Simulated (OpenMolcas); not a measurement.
# CH2Se (methaneselone), step by step

Aim: the energy (HF/def2-TZVPP), then the energy (CASSCF(12,10)/def2-TZVPP), then a single-point energy (CASPT2(12,10)/def2-TZVPP), then the energy, then the energy (SC-NEVPT2(12,10)/def2-TZVPP), then a single-point energy, then a single-point energy (MC-PDFT[tPBE](12,10)/def2-TZVPP) of CH2Se (methaneselone). 

The results are computed with OpenMolcas 26.06.

## 1. Starting point

CH2Se has 4 atoms, charge 0, and is taken as a singlet. SMILES: `C=[Se]`. Geometry: relaxed at PBE0-D4/def2-TZVP.

Bond lengths: C1–Se2 1.741 Å, C1–H3 1.087 Å, C1–H4 1.087 Å. Angles: Se2–C1–H3 121.8°, Se2–C1–H4 121.8°, H3–C1–H4 116.4°.

## 2. The energy at HF/def2-TZVPP (run 1)

step1.input

```
&GATEWAY
  BASLIB
  $CurrDir
  COORD
  4
  bohr
  C     -0.24460615    -0.05183519    -0.12884153
  Se     2.61558883     0.55440785     1.37795050
  H     -1.10838106    -1.91567206    -0.10123263
  H     -1.26260161     1.41309940    -1.14783855
  BASIS
  def2-TZVPP
  GROUP
  NoSym

&SEWARD

&SCF
  PRORBITALS
  1 1
```

The basis set def2-TZVPP is read from a file made from the Basis Set Exchange's data (not shown).

On the command line:

```bash
$ export MOLCAS_MEM=1860
$ pymolcas step1.input > step1.log
```

Output:

```text
--- Start Module: gateway ---
[...]
--- Stop Module: gateway /rc=_RC_ALL_IS_WELL_ ---
--- Start Module: seward ---
[...]
      Basis functions          107
--- Stop Module: seward /rc=_RC_ALL_IS_WELL_ ---
[...]
--- Start Module: scf ---
[...]
       Convergence after  12 Iterations
[...]
::    Total SCF energy                              -2438.8467173746
[...]
      Total spin, S                                     0.0000000000
[...]
      Total electronic charge=   42.000000
      Total            charge=   -0.000000
[...]
      Dipole Moment (debye):
      Origin of the operator (angstrom)=    1.1476    0.2432    0.6046
                   X= -1.7240E+00               Y= -3.6542E-01               Z= -9.0823E-01           Total=  1.9826E+00
      Quadrupole Moment (debye*angstrom):
[...]
--- Stop Module: scf /rc=_RC_ALL_IS_WELL_ ---
[...]
```

It took 11 s on 1 thread of Arm Neoverse V1, shared host; peak memory 0.62 GiB.

## 3. A single-point energy at CASSCF(12,10)/def2-TZVPP (run 2)

step2.input

```
* CH2Se CASSCF

&GATEWAY
 BasLib
 $CurrDir
 Coord
 4
 bohr
 C     -0.24460615    -0.05183519    -0.12884153
 Se     2.61558883     0.55440785     1.37795050
 H     -1.10838106    -1.91567206    -0.10123263
 H     -1.26260161     1.41309940    -1.14783855
 Basis
 def2-TZVPP
 Group
 NoSym

&SEWARD

&RASSCF
 FileOrb
 $CurrDir/step1.ScfOrb
 Spin
 1
 Nactel
 12 0 0
 Inactive
 15
 Ras2
 10
 OrbListing
 Nothing
```

The basis set def2-TZVPP is read from a file made from the Basis Set Exchange's data (not shown).

On the command line:

```bash
$ export MOLCAS_MEM=1860
$ pymolcas step2.input > step2.log
```

Output:

```text
--- Start Module: gateway ---
[...]
--- Stop Module: gateway /rc=_RC_ALL_IS_WELL_ ---
--- Start Module: seward ---
[...]
      Basis functions          107
--- Stop Module: seward /rc=_RC_ALL_IS_WELL_ ---
[...]
--- Start Module: rasscf ---
[...]
      Number of active orbitals                 10
[...]
      Spin quantum number                      0.0
[...]
      Active orbitals                           10
[...]
      Number of CSFs                         13860
[...]
      Number of root(s) required                 1
[...]
 ###    WARNING: Large orbital rotation.                                     ###
 ###############################################################################
      Molecular orbital  24 of symmetry 1 MO space 2  weight is    0.411214
[...]
 ###    WARNING: Large orbital rotation.                                     ###
 ###############################################################################
      Molecular orbital  25 of symmetry 1 MO space 2  weight is    0.187205
[...]
      Convergence after 13 iterations
[...]
      printout of CI-coefficients larger than  0.05 for root  1
      energy=   -2438.955751
      conf/sym  1111111111     Coeff  Weight
             1  2222220000   0.95680 0.91547
           216  2222022000  -0.19095 0.03646
           286  222ud2u00d  -0.08383 0.00703
           506  2220220002  -0.06802 0.00463
           680  2202220020  -0.06096 0.00372
           724  2ud2220ud0   0.07134 0.00509
[...]
      Natural orbitals and occupation numbers for root  1
      sym 1:   1.997305   1.980287   1.976547   1.968580   1.904010   1.998522   0.099736   0.021324   0.021513   0.032176
      ************************************************************************************************************************
      *                                                    Final results                                                     *
[...]
::    RASSCF root number  1 Total energy:  -2438.95575107
[...]
      Total electronic charge=   42.000000
      Total            charge=   -0.000000
[...]
      Dipole Moment (debye):
      Origin of the operator (angstrom)=    1.1476    0.2432    0.6046
                   X= -1.4045E+00               Y= -2.9772E-01               Z= -7.3995E-01           Total=  1.6152E+00
      Quadrupole Moment (debye*angstrom):
[...]
--- Stop Module: rasscf /rc=_RC_ALL_IS_WELL_ ---
[...]
```

Run time: 20 s. Hardware: 1 thread of Arm Neoverse V1, shared host; peak memory 0.62 GiB.

## 4. A single-point energy at CASPT2(12,10)/def2-TZVPP (run 3)

step3.inp

```
* CH2Se CASPT2
>>> EXPORT MOLCAS_PRINT=2

&GATEWAY
  BasLib
  $CurrDir
  Coord
  4
  bohr
  C     -0.24460615    -0.05183519    -0.12884153
  Se     2.61558883     0.55440785     1.37795050
  H     -1.10838106    -1.91567206    -0.10123263
  H     -1.26260161     1.41309940    -1.14783855
  Basis
  def2-TZVPP
  Group
  NoSym

&SEWARD

&RASSCF
  FileOrb
  $CurrDir/step2.RasOrb
  Spin
  1
  Nactel
  12 0 0
  Inactive
  15
  Ras2
  10
  OrbListing
  Nothing

&CASPT2
  IPEA
  0.25
  Imaginary
  0.1
  Frozen
  10
```

The basis set def2-TZVPP is read from a file made from the Basis Set Exchange's data (not shown).

On the command line:

```bash
$ export MOLCAS_MEM=1860
$ pymolcas step3.inp > step3.log
```

Output:

```text
--- Start Module: gateway ---
[...]
--- Stop Module: gateway /rc=_RC_ALL_IS_WELL_ ---
[...]
      Basis functions          107
[...]
--- Start Module: rasscf ---
[...]
      Number of active orbitals                 10
[...]
      Spin quantum number                      0.0
[...]
      Active orbitals                           10
[...]
      Number of CSFs                         13860
[...]
      Number of root(s) required                 1
[...]
      Convergence after  6 iterations
[...]
      printout of CI-coefficients larger than  0.05 for root  1
      energy=   -2438.955751
      conf/sym  1111111111     Coeff  Weight
             1  2222220000  -0.95681 0.91548
           216  2222022000   0.19094 0.03646
           286  222ud2u00d   0.08384 0.00703
           506  2220220002   0.06802 0.00463
           680  2202220020   0.06096 0.00372
           724  2ud2220ud0  -0.07134 0.00509
[...]
      Natural orbitals and occupation numbers for root  1
      sym 1:   1.997305   1.980287   1.976548   1.968581   1.904023   1.998522   0.099723   0.021322   0.021513   0.032176
      ************************************************************************************************************************
      *                                                    Final results                                                     *
[...]
::    RASSCF root number  1 Total energy:  -2438.95575107
[...]
      Total electronic charge=   42.000000
      Total            charge=   -0.000000
[...]
      Dipole Moment (debye):
      Origin of the operator (angstrom)=    1.1476    0.2432    0.6046
                   X= -1.4047E+00               Y= -2.9774E-01               Z= -7.4002E-01           Total=  1.6154E+00
      Quadrupole Moment (debye*angstrom):
[...]
--- Stop Module: rasscf /rc=_RC_ALL_IS_WELL_ ---
[...]
--- Start Module: caspt2 ---
[...]
 ###    WARNING: User changed nr of frozen orbitals.                         ###
 ###############################################################################
[...]
      E2 (Variational):          -0.3340749197
      Total energy:           -2439.2898259891
[...]
      Reference weight:           0.91418
[...]
::    CASPT2 Root  1     Total energy:  -2439.28982599
[...]
--- Stop Module: caspt2 /rc=_RC_ALL_IS_WELL_ ---
[...]
```

Run time: 26 s. Hardware: 1 thread of Arm Neoverse V1, shared host; peak memory 0.62 GiB.

## 5. A single-point energy at CASPT2[IPEA 0](12,10)/def2-TZVPP (run 4)

step4.inp

```
* CH2Se CASPT2

&GATEWAY
  BasLib = $CurrDir
  Coord
  4
  bohr
  C     -0.24460615    -0.05183519    -0.12884153
  Se     2.61558883     0.55440785     1.37795050
  H     -1.10838106    -1.91567206    -0.10123263
  H     -1.26260161     1.41309940    -1.14783855
  Basis = def2-TZVPP
  Group = NoSym

&SEWARD

&RASSCF
  FileOrb = $CurrDir/step2.RasOrb
  Spin = 1
  Nactel = 12 0 0
  Inactive = 15
  Ras2 = 10
  OrbListing = Nothing

&CASPT2
  IPEA = 0
  Imaginary = 0.1
  Frozen = 10
```

The basis set def2-TZVPP is read from a file made from the Basis Set Exchange's data (not shown).

On the command line:

```bash
$ export MOLCAS_MEM=1860
$ pymolcas step4.inp > step4.log
```

Output:

```text
--- Start Module: gateway ---
[...]
--- Stop Module: gateway /rc=_RC_ALL_IS_WELL_ ---
[...]
      Basis functions          107
[...]
--- Start Module: rasscf ---
[...]
      Number of active orbitals                 10
[...]
      Spin quantum number                      0.0
[...]
      Active orbitals                           10
[...]
      Number of CSFs                         13860
[...]
      Number of root(s) required                 1
[...]
      Convergence after  6 iterations
[...]
      printout of CI-coefficients larger than  0.05 for root  1
      energy=   -2438.955751
      conf/sym  1111111111     Coeff  Weight
             1  2222220000  -0.95681 0.91548
           216  2222022000   0.19094 0.03646
           286  222ud2u00d   0.08384 0.00703
           506  2220220002   0.06802 0.00463
           680  2202220020   0.06096 0.00372
           724  2ud2220ud0  -0.07134 0.00509
[...]
      Natural orbitals and occupation numbers for root  1
      sym 1:   1.997305   1.980287   1.976548   1.968581   1.904023   1.998522   0.099723   0.021322   0.021513   0.032176
      ************************************************************************************************************************
      *                                                    Final results                                                     *
[...]
::    RASSCF root number  1 Total energy:  -2438.95575107
[...]
      Total electronic charge=   42.000000
      Total            charge=   -0.000000
[...]
      Dipole Moment (debye):
      Origin of the operator (angstrom)=    1.1476    0.2432    0.6046
                   X= -1.4047E+00               Y= -2.9774E-01               Z= -7.4002E-01           Total=  1.6154E+00
      Quadrupole Moment (debye*angstrom):
[...]
--- Stop Module: rasscf /rc=_RC_ALL_IS_WELL_ ---
[...]
--- Start Module: caspt2 ---
[...]
 ###    WARNING: User changed nr of frozen orbitals.                         ###
 ###############################################################################
[...]
      E2 (Variational):          -0.3360573585
      Total energy:           -2439.2918084279
[...]
      Reference weight:           0.91251
[...]
::    CASPT2 Root  1     Total energy:  -2439.29180843
[...]
--- Stop Module: caspt2 /rc=_RC_ALL_IS_WELL_ ---
[...]
```

It took 26 s on 1 thread of Arm Neoverse V1, shared host; peak memory 0.62 GiB.

## 6. The energy at SC-NEVPT2(12,10)/def2-TZVPP (run 5)

step5.inp

```
* CH2Se NEVPT2
&GATEWAY
BasLib=$CurrDir
Coord
4
bohr
C     -0.24460615    -0.05183519    -0.12884153
Se     2.61558883     0.55440785     1.37795050
H     -1.10838106    -1.91567206    -0.10123263
H     -1.26260161     1.41309940    -1.14783855
Basis=def2-TZVPP
Group=NoSym
&SEWARD
&RASSCF
FileOrb=$CurrDir/step2.RasOrb
Spin=1
Nactel=12 0 0
Inactive=15
Ras2=10
OrbListing=Nothing
&CASPT2
SC-NEVPT2
Frozen=10
```

The basis set def2-TZVPP is read from a file made from the Basis Set Exchange's data (not shown).

On the command line:

```bash
$ export MOLCAS_MEM=1860
$ pymolcas step5.inp > step5.log
```

Output:

```text
--- Start Module: gateway ---
[...]
--- Stop Module: gateway /rc=_RC_ALL_IS_WELL_ ---
[...]
      Basis functions          107
[...]
--- Start Module: rasscf ---
[...]
      Number of active orbitals                 10
[...]
      Spin quantum number                      0.0
[...]
      Active orbitals                           10
[...]
      Number of CSFs                         13860
[...]
      Number of root(s) required                 1
[...]
      Convergence after  6 iterations
[...]
      printout of CI-coefficients larger than  0.05 for root  1
      energy=   -2438.955751
      conf/sym  1111111111     Coeff  Weight
             1  2222220000  -0.95681 0.91548
           216  2222022000   0.19094 0.03646
           286  222ud2u00d   0.08384 0.00703
           506  2220220002   0.06802 0.00463
           680  2202220020   0.06096 0.00372
           724  2ud2220ud0  -0.07134 0.00509
[...]
      Natural orbitals and occupation numbers for root  1
      sym 1:   1.997305   1.980287   1.976548   1.968581   1.904023   1.998522   0.099723   0.021322   0.021513   0.032176
      ************************************************************************************************************************
      *                                                    Final results                                                     *
[...]
::    RASSCF root number  1 Total energy:  -2438.95575107
[...]
      Total electronic charge=   42.000000
      Total            charge=   -0.000000
[...]
      Dipole Moment (debye):
      Origin of the operator (angstrom)=    1.1476    0.2432    0.6046
                   X= -1.4047E+00               Y= -2.9774E-01               Z= -7.4002E-01           Total=  1.6154E+00
      Quadrupole Moment (debye*angstrom):
[...]
--- Stop Module: rasscf /rc=_RC_ALL_IS_WELL_ ---
[...]
--- Start Module: caspt2 ---
[...]
 ###    WARNING: User changed nr of frozen orbitals.                         ###
 ###############################################################################
[...]
      E2 (Variational):          -0.3147926737
[...]
      E2 (Variational):          -0.3110119815
      Total energy:           -2439.2667630508
[...]
      Reference weight:           0.92940
[...]
::    SC-NEVPT2 Root  1     Total energy:  -2439.26676305
[...]
--- Stop Module: caspt2 /rc=_RC_ALL_IS_WELL_ ---
[...]
```

It took 28 s on 1 thread of Arm Neoverse V1, shared host; peak memory 0.62 GiB.

## 7. The energy at PC-NEVPT2(12,10)/def2-TZVPP (run 6)

step6.inp

```
>>> EXPORT MOLCAS_PRINT=2
&GATEWAY
BASLIB=$CurrDir
COORD
4
bohr
C     -0.24460615    -0.05183519    -0.12884153
Se     2.61558883     0.55440785     1.37795050
H     -1.10838106    -1.91567206    -0.10123263
H     -1.26260161     1.41309940    -1.14783855
BASIS=def2-TZVPP
GROUP=NoSym
&SEWARD
&RASSCF
FILEORB=$CurrDir/step2.RasOrb
SPIN=1
NACTEL=12 0 0
INACTIVE=15
RAS2=10
ORBLISTING=Nothing
&CASPT2
PC-NEVPT2
FROZEN=10
```

The basis set def2-TZVPP is read from a file made from the Basis Set Exchange's data (not shown).

On the command line:

```bash
$ export MOLCAS_MEM=1860
$ pymolcas step6.inp > step6.log
```

Output:

```text
--- Start Module: gateway ---
[...]
--- Stop Module: gateway /rc=_RC_ALL_IS_WELL_ ---
[...]
      Basis functions          107
[...]
--- Start Module: rasscf ---
[...]
      Number of active orbitals                 10
[...]
      Spin quantum number                      0.0
[...]
      Active orbitals                           10
[...]
      Number of CSFs                         13860
[...]
      Number of root(s) required                 1
[...]
      Convergence after  6 iterations
[...]
      printout of CI-coefficients larger than  0.05 for root  1
      energy=   -2438.955751
      conf/sym  1111111111     Coeff  Weight
             1  2222220000  -0.95681 0.91548
           216  2222022000   0.19094 0.03646
           286  222ud2u00d   0.08384 0.00703
           506  2220220002   0.06802 0.00463
           680  2202220020   0.06096 0.00372
           724  2ud2220ud0  -0.07134 0.00509
[...]
      Natural orbitals and occupation numbers for root  1
      sym 1:   1.997305   1.980287   1.976548   1.968581   1.904023   1.998522   0.099723   0.021322   0.021513   0.032176
      ************************************************************************************************************************
      *                                                    Final results                                                     *
[...]
::    RASSCF root number  1 Total energy:  -2438.95575107
[...]
      Total electronic charge=   42.000000
      Total            charge=   -0.000000
[...]
      Dipole Moment (debye):
      Origin of the operator (angstrom)=    1.1476    0.2432    0.6046
                   X= -1.4047E+00               Y= -2.9774E-01               Z= -7.4002E-01           Total=  1.6154E+00
      Quadrupole Moment (debye*angstrom):
[...]
--- Stop Module: rasscf /rc=_RC_ALL_IS_WELL_ ---
[...]
--- Start Module: caspt2 ---
[...]
 ###    WARNING: User changed nr of frozen orbitals.                         ###
 ###############################################################################
[...]
      E2 (Variational):          -0.3147926737
[...]
      E2 (Variational):          -0.3110119815
      Total energy:           -2439.2667630508
[...]
      Reference weight:           0.92940
[...]
::    PC-NEVPT2 Root  1     Total energy:  -2439.27054374
[...]
--- Stop Module: caspt2 /rc=_RC_ALL_IS_WELL_ ---
[...]
```

It took 28 s on 1 thread of Arm Neoverse V1, shared host; peak memory 0.62 GiB.

## 8. The energy at MC-PDFT[tPBE](12,10)/def2-TZVPP (run 7)

step7.inp

```
>>> EXPORT MOLCAS_PRINT=2
&GATEWAY
BasLib = $CurrDir
Coord
4
bohr
C     -0.24460615    -0.05183519    -0.12884153
Se     2.61558883     0.55440785     1.37795050
H     -1.10838106    -1.91567206    -0.10123263
H     -1.26260161     1.41309940    -1.14783855
Basis = def2-TZVPP
Group = NoSym
&SEWARD
&RASSCF
FileOrb = $CurrDir/step2.RasOrb
Spin = 1
Nactel = 12 0 0
Inactive = 15
Ras2 = 10
OrbListing = Nothing
&MCPDFT
KSDFT = T:PBE
```

The basis set def2-TZVPP is read from a file made from the Basis Set Exchange's data (not shown).

On the command line:

```bash
$ export MOLCAS_MEM=1860
$ pymolcas step7.inp > step7.log
```

Output:

```text
--- Start Module: gateway ---
[...]
--- Stop Module: gateway /rc=_RC_ALL_IS_WELL_ ---
[...]
      Basis functions          107
[...]
--- Start Module: rasscf ---
[...]
      Number of active orbitals                 10
[...]
      Spin quantum number                      0.0
[...]
      Active orbitals                           10
[...]
      Number of CSFs                         13860
[...]
      Number of root(s) required                 1
[...]
      Convergence after  6 iterations
[...]
      printout of CI-coefficients larger than  0.05 for root  1
      energy=   -2438.955751
      conf/sym  1111111111     Coeff  Weight
             1  2222220000  -0.95681 0.91548
           216  2222022000   0.19094 0.03646
           286  222ud2u00d   0.08384 0.00703
           506  2220220002   0.06802 0.00463
           680  2202220020   0.06096 0.00372
           724  2ud2220ud0  -0.07134 0.00509
[...]
      Natural orbitals and occupation numbers for root  1
      sym 1:   1.997305   1.980287   1.976548   1.968581   1.904023   1.998522   0.099723   0.021322   0.021513   0.032176
      ************************************************************************************************************************
      *                                                    Final results                                                     *
[...]
::    RASSCF root number  1 Total energy:  -2438.95575107
[...]
      Total electronic charge=   42.000000
      Total            charge=   -0.000000
[...]
      Dipole Moment (debye):
      Origin of the operator (angstrom)=    1.1476    0.2432    0.6046
                   X= -1.4047E+00               Y= -2.9774E-01               Z= -7.4002E-01           Total=  1.6154E+00
      Quadrupole Moment (debye*angstrom):
[...]
--- Stop Module: rasscf /rc=_RC_ALL_IS_WELL_ ---
[...]
--- Start Module: mcpdft ---
[...]
 ###    WARNING: Deprecation warning: KSDF should be replaced                ###
 ###    with FUNC keyword                                                    ###
 ###############################################################################
[...]
::    MCPDFT root number  1 Total energy:  -2440.38784464
--- Stop Module: mcpdft /rc=_RC_ALL_IS_WELL_ ---
[...]
```

Wall time 14 s (1 thread of Arm Neoverse V1, shared host); peak memory 0.62 GiB.

## 9. Results

```
                                                               quantity           value
                                     run 1, HF/def2-TZVPP: total energy  -2438.84672 Eh
                                    run 1, HF/def2-TZVPP: dipole moment          1.98 D
                                      run 1, HF/def2-TZVPP: HOMO energy        -9.01 eV
                                      run 1, HF/def2-TZVPP: LUMO energy         0.80 eV
                                    run 1, HF/def2-TZVPP: HOMO–LUMO gap         9.80 eV
                          run 2, CASSCF(12,10)/def2-TZVPP: total energy  -2438.95575 Eh
        run 2, CASSCF(12,10)/def2-TZVPP: dipole moment (CASSCF density)          1.62 D
                          run 3, CASPT2(12,10)/def2-TZVPP: total energy  -2439.28983 Eh
        run 3, CASPT2(12,10)/def2-TZVPP: dipole moment (CASSCF density)          1.62 D
                  run 4, CASPT2[IPEA 0](12,10)/def2-TZVPP: total energy  -2439.29181 Eh
run 4, CASPT2[IPEA 0](12,10)/def2-TZVPP: dipole moment (CASSCF density)          1.62 D
                       run 5, SC-NEVPT2(12,10)/def2-TZVPP: total energy  -2439.26676 Eh
     run 5, SC-NEVPT2(12,10)/def2-TZVPP: dipole moment (CASSCF density)          1.62 D
                       run 6, PC-NEVPT2(12,10)/def2-TZVPP: total energy  -2439.27054 Eh
     run 6, PC-NEVPT2(12,10)/def2-TZVPP: dipole moment (CASSCF density)          1.62 D
                   run 7, MC-PDFT[tPBE](12,10)/def2-TZVPP: total energy  -2440.38784 Eh
 run 7, MC-PDFT[tPBE](12,10)/def2-TZVPP: dipole moment (CASSCF density)          1.62 D
```

What this shows: Mulliken charges (run 7, MC-PDFT[tPBE](12,10)/def2-TZVPP) of the CASSCF density run from -0.14 on C1 to +0.08 on H3.
